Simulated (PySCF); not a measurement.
# C6H9FO: runs on many settings, part 2 of 3

PySCF 2.14.0. Atoms count from 0. Earlier steps stand in the parts before.

## 3. J couplings: BLYP/pcSseg-1 in water

The job: settings as JSON, then the geometry in Å.

```
{"job": {"kind": "j", "xc": "BLYP", "basis": "pcSseg-1", "solvent": "water"}, "charge": 0, "multiplicity": 1}
C     -2.158405     0.870510    -0.536227
C     -1.310828    -0.268550    -0.001524
F     -1.887299    -1.478466    -0.345421
C      0.121210    -0.238026    -0.578992
C      0.981274    -1.324807    -0.002672
C      1.959844    -0.785578     0.701164
C      1.865565     0.706695     0.634198
O      0.765474     0.976234    -0.224138
H     -2.269112     0.771757    -1.613473
H     -1.659493     1.808835    -0.313826
H     -3.144034     0.858253    -0.077678
H     -1.266623    -0.253009     1.095145
H      0.048395    -0.301788    -1.674525
H      0.753671    -2.361584    -0.157519
H      2.735825    -1.282948     1.251232
H      2.768635     1.163750     0.209368
H      1.688903     1.150752     1.624977
```

With the program's defaults for keys left out, this is: BLYP/pcSseg-1 indirect spin-spin coupling, non-relativistic, IEF-PCM water.

Output:

```text
coarse grid: 14272 points
cycle   1  E = -408.6684053189  dE =  8.895e-01  |g| = 8.728e-01  |ddm| = 3.688e+00
cycle   2  E = -408.4013000060  dE =  2.671e-01  |g| = 1.497e+00  |ddm| = 2.065e+00
cycle   3  E = -408.8050180404  dE = -4.037e-01  |g| = 2.064e-01  |ddm| = 1.485e+00
cycle   4  E = -408.8129000371  dE = -7.882e-03  |g| = 6.162e-02  |ddm| = 1.834e-01
cycle   5  E = -408.8136655655  dE = -7.655e-04  |g| = 1.573e-02  |ddm| = 5.508e-02
cycle   6  E = -408.8136891463  dE = -2.358e-05  |g| = 1.099e-02  |ddm| = 1.853e-02
cycle   7  E = -408.8137166597  dE = -2.751e-05  |g| = 1.827e-03  |ddm| = 8.554e-03
cycle   8  E = -408.8137173638  dE = -7.042e-07  |g| = 6.509e-04  |ddm| = 1.838e-03
final grid: 138408 points
cycle   9  E = -408.9131563006  dE = -4.613e-05  |g| = 1.515e-02  |ddm| = 4.002e-02
cycle  10  E = -408.9130531887  dE =  1.031e-04  |g| = 2.841e-02  |ddm| = 2.855e-02
cycle  11  E = -408.9132005104  dE = -1.473e-04  |g| = 2.573e-03  |ddm| = 1.904e-02
cycle  12  E = -408.9132018938  dE = -1.383e-06  |g| = 4.509e-04  |ddm| = 2.349e-03
cycle  13  E = -408.9132019166  dE = -2.281e-08  |g| = 3.150e-04  |ddm| = 5.598e-04
cycle  14  E = -408.9132019411  dE = -2.451e-08  |g| = 3.740e-05  |ddm| = 2.628e-04
cycle  15  E = -408.9132019413  dE = -1.861e-10  |g| = 2.591e-05  |ddm| = 4.640e-05
converged SCF energy = -408.9132019413

Indirect spin-spin couplings (Hz)
  i      j    bonds     total        FC       PSO       DSO        SD
  0 C    1 C    1     49.766    50.792    -1.287     0.261         -
  0 C    2 F    2     18.998    20.313    -2.103    -0.039     0.827
  0 C    3 C    2      0.726     0.848    -0.175     0.054         -
  0 C    4 C    3      2.430     2.437     0.052    -0.059         -
  0 C    5 C    4      0.275     0.280     0.059    -0.063         -
  0 C    7 O    3     -0.881    -0.914     0.058    -0.025         -
  0 C    8 H    1    142.771   140.690     1.307     0.775         -
  0 C    9 H    1    142.296   140.255     1.267     0.774         -
  0 C   10 H    1    142.848   140.786     1.333     0.729         -
  0 C   11 H    2      1.735     1.915    -0.088    -0.092         -
  0 C   12 H    3      3.134     3.096    -0.074     0.112         -
  0 C   13 H    4     -0.256    -0.196     0.225    -0.285         -
  0 C   14 H    5      0.441     0.490     0.236    -0.285         -
  1 C    2 F    1   -213.663  -260.946    25.458     0.948    20.877
  1 C    3 C    1     54.195    54.645    -0.802     0.352         -
  1 C    4 C    2     -1.496    -1.368    -0.202     0.075         -
  1 C    5 C    3      2.803     2.798     0.023    -0.018         -
  1 C    6 C    3     -0.546    -0.539     0.012    -0.019         -
  1 C    7 O    2     -5.907    -6.415     0.551    -0.043         -
  1 C    8 H    2     -4.648    -4.524    -0.158     0.034         -
  1 C    9 H    2      2.312     2.277    -0.069     0.104         -
  1 C   10 H    2     -3.361    -3.171    -0.193     0.003         -
  1 C   11 H    1    170.391   169.530    -0.501     1.362         -
  1 C   12 H    2     -1.074    -1.084    -0.160     0.170         -
  1 C   13 H    3      0.444     0.505    -0.080     0.019         -
  1 C   14 H    4     -1.364    -1.311     0.203    -0.255         -
  1 C   15 H    4      5.645     5.679     0.290    -0.324         -
  1 C   16 H    4      3.624     3.612     0.003     0.009         -
  2 F    3 C    2     22.755    27.411    -4.681     0.191    -0.167
  2 F    4 C    3      1.341     2.030    -0.744     0.153    -0.098
  2 F    5 C    4      0.869     0.319     0.533    -0.196     0.214
  2 F    7 O    3      0.572     0.714     1.369     0.154    -1.665
  2 F    8 H    3     10.925    10.085     1.211    -0.015    -0.356
  2 F    9 H    3     49.178    50.969     0.313    -1.937    -0.168
  2 F   10 H    3      5.441     4.502     1.435    -0.213    -0.283
  2 F   11 H    2     49.179    44.973     8.039    -0.615    -3.217
  2 F   12 H    3      0.439     0.123     0.525     0.224    -0.433
  2 F   13 H    4      3.188     3.202    -0.810     0.880    -0.084
  2 F   14 H    5     -0.220    -0.237     0.924    -0.884    -0.023
  2 F   15 H    5      1.537     1.646     1.059    -1.228     0.060
  2 F   16 H    5     -0.605    -0.385     0.653    -0.861    -0.013
  3 C    4 C    1     52.836    54.520    -1.998     0.315         -
  3 C    5 C    2      2.359     2.550    -0.226     0.036         -
  3 C    6 C    2      0.443     0.918    -0.485     0.011         -
  3 C    7 O    1     18.082    18.323    -0.070    -0.171         -
  3 C    8 H    3      2.966     2.975    -0.192     0.183         -
  3 C    9 H    3      0.176     0.201    -0.207     0.182         -
  3 C   10 H    3      6.536     6.620     0.253    -0.337         -
  3 C   11 H    2      1.187     1.197    -0.179     0.170         -
  3 C   12 H    1    165.922   164.681    -0.149     1.390         -
  3 C   13 H    2      8.495     8.661    -0.087    -0.079         -
  3 C   14 H    3      7.200     7.292     0.376    -0.469         -
  3 C   15 H    3      1.494     1.639     0.242    -0.387         -
  3 C   16 H    3     -0.622    -0.461     0.159    -0.321         -
  4 C    5 C    1     96.066   105.038    -9.204     0.232         -
  4 C    6 C    2      2.105     2.270    -0.177     0.013         -
  4 C    7 O    2      0.222    -0.099     0.330    -0.010         -
  4 C    8 H    4     -0.182    -0.144     0.169    -0.207         -
  4 C    9 H    4     -0.251    -0.177     0.160    -0.234         -
  4 C   10 H    4      0.789     0.835     0.242    -0.288         -
  4 C   11 H    3      2.272     2.179    -0.135     0.228         -
  4 C   12 H    2     -2.238    -2.100    -0.164     0.025         -
  4 C   13 H    1    169.123   167.871     0.261     0.991         -
  4 C   14 H    2      0.779     2.306    -1.022    -0.504         -
  4 C   15 H    3      5.875     6.111     0.148    -0.384         -
  4 C   16 H    3      5.950     6.193     0.116    -0.358         -
  5 C    6 C    1     50.030    51.695    -1.918     0.254         -
  5 C    7 O    2      0.225    -0.181     0.411    -0.005         -
  5 C   10 H    5      0.355     0.417     0.203    -0.266         -
  5 C   11 H    4     -0.252    -0.223    -0.110     0.081         -
  5 C   12 H    3      5.056     5.289     0.133    -0.366         -
  5 C   13 H    2      1.383     2.881    -0.995    -0.503         -
  5 C   14 H    1    166.124   164.915     0.332     0.877         -
  5 C   15 H    2     -3.762    -3.599    -0.059    -0.103         -
  5 C   16 H    2     -3.476    -3.343    -0.049    -0.085         -
  6 C    7 O    1     15.704    16.524    -0.678    -0.143         -
  6 C   12 H    3      1.885     2.037     0.270    -0.421         -
  6 C   13 H    3      7.757     7.851     0.426    -0.520         -
  6 C   14 H    2     10.135    10.360     0.024    -0.249         -
  6 C   15 H    1    161.402   160.215     0.186     1.001         -
  6 C   16 H    1    160.086   158.884     0.188     1.014         -
  7 O    8 H    4     -0.165    -0.075    -0.085    -0.004         -
  7 O    9 H    4     -1.228    -1.170     0.212    -0.270         -
  7 O   10 H    4     -0.521    -0.521    -0.123     0.123         -
  7 O   11 H    3      0.093    -0.029     0.190    -0.068         -
  7 O   12 H    2     -9.502    -9.076    -0.425    -0.000         -
  7 O   13 H    3     -1.494    -1.540    -0.237     0.283         -
  7 O   14 H    3     -1.661    -1.703    -0.247     0.289         -
  7 O   15 H    2     -9.595    -9.135    -0.512     0.051         -
  7 O   16 H    2     -7.299    -6.867    -0.490     0.058         -
  8 H    9 H    2    -11.855   -11.816     2.280    -2.320         -
  8 H   10 H    2    -10.110   -10.050     2.366    -2.427         -
  8 H   11 H    3      9.304     9.736     2.249    -2.681         -
  8 H   12 H    4      0.184    -0.117    -1.449     1.750         -
  8 H   14 H    6     -0.179     0.010     0.938    -1.127         -
  8 H   16 H    6     -0.177    -0.012     0.810    -0.975         -
  9 H   10 H    2    -11.315   -11.231     2.434    -2.518         -
  9 H   11 H    3      0.346     0.361     0.168    -0.183         -
  9 H   13 H    5     -0.194     0.017     1.075    -1.285         -
 10 H   11 H    3      3.287     3.303     0.015    -0.031         -
 10 H   12 H    4     -0.499    -0.304     1.256    -1.452         -
 10 H   13 H    5     -0.237    -0.057     0.944    -1.124         -
 11 H   12 H    3      6.779     7.142     2.166    -2.529         -
 11 H   15 H    5     -0.404    -0.210     1.047    -1.242         -
 12 H   13 H    3      1.113     1.124     0.413    -0.424         -
 12 H   14 H    4     -2.070    -1.741     1.526    -1.855         -
 12 H   15 H    4      3.082     3.313     0.905    -1.135         -
 12 H   16 H    4      6.216     6.567     1.895    -2.245         -
 13 H   14 H    3      4.523     4.918     0.698    -1.094         -
 13 H   15 H    4     -2.558    -2.216     1.561    -1.904         -
 13 H   16 H    4     -2.726    -2.386     1.538    -1.878         -
 14 H   15 H    3      1.294     1.403     0.708    -0.817         -
 14 H   16 H    3      1.205     1.318     0.754    -0.867         -
 15 H   16 H    2    -11.172   -11.080     1.961    -2.053         -
```

Run time: 14 s. Hardware: 1 thread of AMD EPYC 9R14, shared host; peak memory 0.76 GiB.

The basis is not made for couplings: without tight functions at the nuclei these values are rough.

This run: J(C1,F2) -213.7 Hz, J(C1,H11) 170.4 Hz, J(C4,H13) 169.1 Hz (means over like pairs).

## 4. J couplings: HSE06/6-31G in water

The job, as its differences from that of step 3:

```diff
@@ -1,2 +1,2 @@
-{"job": {"kind": "j", "xc": "BLYP", "basis": "pcSseg-1", "solvent": "water"}, "charge": 0, "multiplicity": 1}
+{"job": {"kind": "j", "xc": "HSE06", "basis": "6-31G", "solvent": "water"}, "charge": 0, "multiplicity": 1}
 C     -2.158405     0.870510    -0.536227
```

Method: HSE06/6-31G indirect spin-spin coupling, non-relativistic, IEF-PCM water.

Output:

```text
coarse grid: 14272 points
cycle   1  E = -408.5232170898  dE =  1.174e+00  |g| = 6.873e-01  |ddm| = 3.837e+00
cycle   2  E = -408.4425080116  dE =  8.071e-02  |g| = 9.724e-01  |ddm| = 1.495e+00
cycle   3  E = -408.6145404582  dE = -1.720e-01  |g| = 8.345e-02  |ddm| = 9.233e-01
cycle   4  E = -408.6160703364  dE = -1.530e-03  |g| = 2.469e-02  |ddm| = 1.030e-01
cycle   5  E = -408.6162042278  dE = -1.339e-04  |g| = 8.233e-03  |ddm| = 2.855e-02
cycle   6  E = -408.6162198938  dE = -1.567e-05  |g| = 1.588e-03  |ddm| = 8.770e-03
cycle   7  E = -408.6162204134  dE = -5.196e-07  |g| = 7.477e-04  |ddm| = 2.134e-03
final grid: 138408 points
cycle   8  E = -408.5620993081  dE = -2.598e-05  |g| = 1.075e-02  |ddm| = 2.860e-02
cycle   9  E = -408.5620783238  dE =  2.098e-05  |g| = 1.548e-02  |ddm| = 2.220e-02
cycle  10  E = -408.5621211259  dE = -4.280e-05  |g| = 7.935e-04  |ddm| = 1.311e-02
cycle  11  E = -408.5621213171  dE = -1.912e-07  |g| = 8.675e-05  |ddm| = 8.742e-04
cycle  12  E = -408.5621213057  dE =  1.146e-08  |g| = 6.516e-05  |ddm| = 1.398e-04
cycle  13  E = -408.5621213065  dE = -8.821e-10  |g| = 1.093e-05  |ddm| = 6.490e-05
converged SCF energy = -408.5621213065

Indirect spin-spin couplings (Hz)
  i      j    bonds     total        FC       PSO       DSO        SD
  0 C    1 C    1     48.902    49.505    -0.867     0.264         -
  0 C    2 F    2     22.547    22.154    -0.445     0.004     0.833
  0 C    3 C    2     -0.283    -0.262    -0.075     0.054         -
  0 C    4 C    3      2.732     2.761     0.030    -0.058         -
  0 C    5 C    4      0.241     0.264     0.039    -0.062         -
  0 C    7 O    3     -0.634    -0.639     0.028    -0.023         -
  0 C    8 H    1    144.831   142.883     1.078     0.870         -
  0 C    9 H    1    144.018   142.104     1.044     0.870         -
  0 C   10 H    1    145.668   143.723     1.121     0.825         -
  0 C   11 H    2     -0.767    -0.712     0.019    -0.074         -
  0 C   12 H    3      3.355     3.207     0.032     0.116         -
  0 C   13 H    4     -0.444    -0.292     0.130    -0.282         -
  0 C   14 H    5      0.322     0.483     0.122    -0.282         -
  0 C   15 H    5     -0.228    -0.082     0.102    -0.249         -
  1 C    2 F    1   -233.939  -283.492    29.007     1.163    19.382
  1 C    3 C    1     56.412    56.550    -0.491     0.352         -
  1 C    4 C    2     -4.117    -4.075    -0.117     0.075         -
  1 C    5 C    3      4.909     4.895     0.033    -0.018         -
  1 C    6 C    3     -0.965    -0.958     0.013    -0.019         -
  1 C    7 O    2     -6.122    -6.498     0.420    -0.044         -
  1 C    8 H    2     -7.101    -7.060    -0.090     0.049         -
  1 C    9 H    2     -0.420    -0.631     0.103     0.108         -
  1 C   10 H    2     -6.231    -6.144    -0.103     0.016         -
  1 C   11 H    1    175.878   174.737    -0.295     1.437         -
  1 C   12 H    2     -4.430    -4.626     0.010     0.186         -
  1 C   13 H    3      1.336     1.340    -0.031     0.027         -
  1 C   14 H    4     -2.527    -2.366     0.090    -0.252         -
  1 C   15 H    4      5.947     6.113     0.157    -0.322         -
  1 C   16 H    4      3.710     3.684     0.020     0.006         -
  2 F    3 C    2     27.736    30.757    -3.176     0.227    -0.072
  2 F    4 C    3      0.193     0.672    -0.505     0.168    -0.142
  2 F    5 C    4      0.722     0.194     0.475    -0.185     0.238
  2 F    6 C    4     -0.201    -0.016     0.095    -0.246    -0.033
  2 F    7 O    3     -0.712     0.309     0.518     0.137    -1.676
  2 F    8 H    3      9.539     8.427     1.433     0.094    -0.416
  2 F    9 H    3     44.592    46.405     0.259    -1.810    -0.262
  2 F   10 H    3      4.136     2.906     1.670    -0.106    -0.334
  2 F   11 H    2     57.261    53.014     8.249    -0.290    -3.713
  2 F   12 H    3     -0.441    -1.063     0.804     0.338    -0.520
  2 F   13 H    4      2.788     2.462    -0.568     0.898    -0.004
  2 F   14 H    5     -0.577    -0.280     0.565    -0.850    -0.012
  2 F   15 H    5      1.250     1.764     0.630    -1.185     0.041
  2 F   16 H    5     -0.845    -0.447     0.438    -0.812    -0.024
  3 C    4 C    1     54.430    55.591    -1.480     0.319         -
  3 C    5 C    2     -0.727    -0.584    -0.181     0.038         -
  3 C    6 C    2      0.024     0.435    -0.428     0.018         -
  3 C    7 O    1     20.618    21.135    -0.326    -0.191         -
  3 C    8 H    3      3.432     3.326    -0.081     0.186         -
  3 C    9 H    3      0.591     0.486    -0.083     0.187         -
  3 C   10 H    3      7.463     7.673     0.121    -0.331         -
  3 C   11 H    2     -1.778    -1.908    -0.054     0.184         -
  3 C   12 H    1    172.438   170.941     0.029     1.468         -
  3 C   13 H    2      6.665     6.780    -0.045    -0.070         -
  3 C   14 H    3      8.444     8.758     0.144    -0.458         -
  3 C   15 H    3      1.080     1.414     0.038    -0.372         -
  3 C   16 H    3     -1.206    -0.891    -0.009    -0.306         -
  4 C    5 C    1     89.826    97.599    -8.016     0.243         -
  4 C    6 C    2     -1.006    -0.880    -0.142     0.016         -
  4 C    7 O    2      0.434     0.102     0.350    -0.018         -
  4 C    8 H    4     -0.345    -0.223     0.082    -0.204         -
  4 C    9 H    4     -0.420    -0.261     0.072    -0.231         -
  4 C   10 H    4      0.639     0.807     0.117    -0.285         -
  4 C   11 H    3      2.630     2.425    -0.026     0.231         -
  4 C   12 H    2     -7.370    -7.317    -0.096     0.043         -
  4 C   13 H    1    174.401   173.280     0.032     1.089         -
  4 C   14 H    2     -4.742    -3.058    -1.203    -0.482         -
  4 C   15 H    3      9.588     9.965    -0.003    -0.373         -
  4 C   16 H    3      9.792    10.166    -0.026    -0.348         -
  5 C    6 C    1     50.358    51.517    -1.418     0.259         -
  5 C    7 O    2      0.526     0.148     0.391    -0.013         -
  5 C   10 H    5      0.301     0.460     0.104    -0.263         -
  5 C   11 H    4     -0.443    -0.496    -0.029     0.082         -
  5 C   12 H    3      8.062     8.412     0.005    -0.355         -
  5 C   13 H    2     -4.090    -2.433    -1.175    -0.481         -
  5 C   14 H    1    172.894   171.868     0.053     0.973         -
  5 C   15 H    2     -9.524    -9.370    -0.068    -0.085         -
  5 C   16 H    2     -9.376    -9.257    -0.053    -0.066         -
  6 C    7 O    1     18.929    19.971    -0.880    -0.163         -
  6 C   10 H    5     -0.243    -0.087     0.097    -0.254         -
  6 C   12 H    3      1.498     1.827     0.077    -0.406         -
  6 C   13 H    3      8.922     9.240     0.191    -0.509         -
  6 C   14 H    2      7.908     8.141     0.005    -0.238         -
  6 C   15 H    1    164.821   163.505     0.239     1.077         -
  6 C   16 H    1    163.264   161.937     0.239     1.088         -
  7 O    9 H    4     -1.105    -0.941     0.091    -0.255         -
  7 O   10 H    4     -0.236    -0.288    -0.071     0.123         -
  7 O   11 H    3      0.145     0.068     0.156    -0.079         -
  7 O   12 H    2     -9.834    -9.333    -0.479    -0.023         -
  7 O   13 H    3     -1.413    -1.584    -0.093     0.264         -
  7 O   14 H    3     -1.611    -1.786    -0.096     0.270         -
  7 O   15 H    2     -9.675    -9.175    -0.530     0.029         -
  7 O   16 H    2     -7.666    -7.203    -0.496     0.033         -
  8 H    9 H    2    -20.622   -19.441     0.956    -2.137         -
  8 H   10 H    2    -18.782   -17.558     1.025    -2.250         -
  8 H   11 H    3     10.587    12.242     0.953    -2.609         -
  8 H   12 H    4      0.701    -0.359    -0.693     1.753         -
  8 H   13 H    5     -0.463     0.016     0.328    -0.808         -
  8 H   14 H    6     -0.668     0.008     0.438    -1.114         -
  8 H   15 H    6     -0.546     0.023     0.332    -0.901         -
  8 H   16 H    6     -0.631    -0.024     0.355    -0.962         -
  9 H   10 H    2    -20.103   -18.808     1.043    -2.338         -
  9 H   11 H    3      1.238     1.311     0.054    -0.126         -
  9 H   12 H    4     -0.301    -0.223     0.066    -0.144         -
  9 H   13 H    5     -0.714     0.031     0.522    -1.267         -
  9 H   14 H    6     -0.587     0.039     0.378    -1.005         -
  9 H   15 H    6     -0.455    -0.022     0.189    -0.621         -
 10 H   11 H    3      4.771     4.785    -0.035     0.021         -
 10 H   12 H    4     -1.339    -0.534     0.613    -1.419         -
 10 H   13 H    5     -0.702    -0.030     0.437    -1.109         -
 10 H   14 H    6     -0.390     0.225     0.398    -1.013         -
 10 H   15 H    6     -0.566     0.115     0.436    -1.117         -
 10 H   16 H    6     -0.232     0.127     0.202    -0.561         -
 11 H   12 H    3      8.053     9.478     1.029    -2.454         -
 11 H   13 H    4     -0.376    -0.223     0.109    -0.262         -
 11 H   15 H    5     -1.147    -0.405     0.478    -1.219         -
 11 H   16 H    5      0.194    -0.304    -0.439     0.937         -
 12 H   13 H    3      2.739     2.910     0.200    -0.370         -
 12 H   14 H    4     -4.464    -3.289     0.644    -1.818         -
 12 H   15 H    4      3.219     4.018     0.306    -1.105         -
 12 H   16 H    4      6.500     7.914     0.789    -2.203         -
 13 H   14 H    3      8.138     9.058     0.117    -1.036         -
 13 H   15 H    4     -5.354    -4.132     0.646    -1.868         -
 13 H   16 H    4     -5.629    -4.423     0.637    -1.842         -
 14 H   15 H    3      2.883     3.354     0.292    -0.763         -
 14 H   16 H    3      2.767     3.270     0.308    -0.812         -
 15 H   16 H    2    -21.120   -20.213     0.964    -1.872         -
```

Run time: 12 s. Hardware: 1 thread of AMD EPYC 9R14, shared host; peak memory 0.63 GiB.

This basis has no tight s functions, so the Fermi-contact terms are rough.

Key values: J(C1,F2) -233.9 Hz, J(C1,H11) 175.9 Hz, J(C4,H13) 174.4 Hz (means over like pairs).

[end of part 2 of 3]
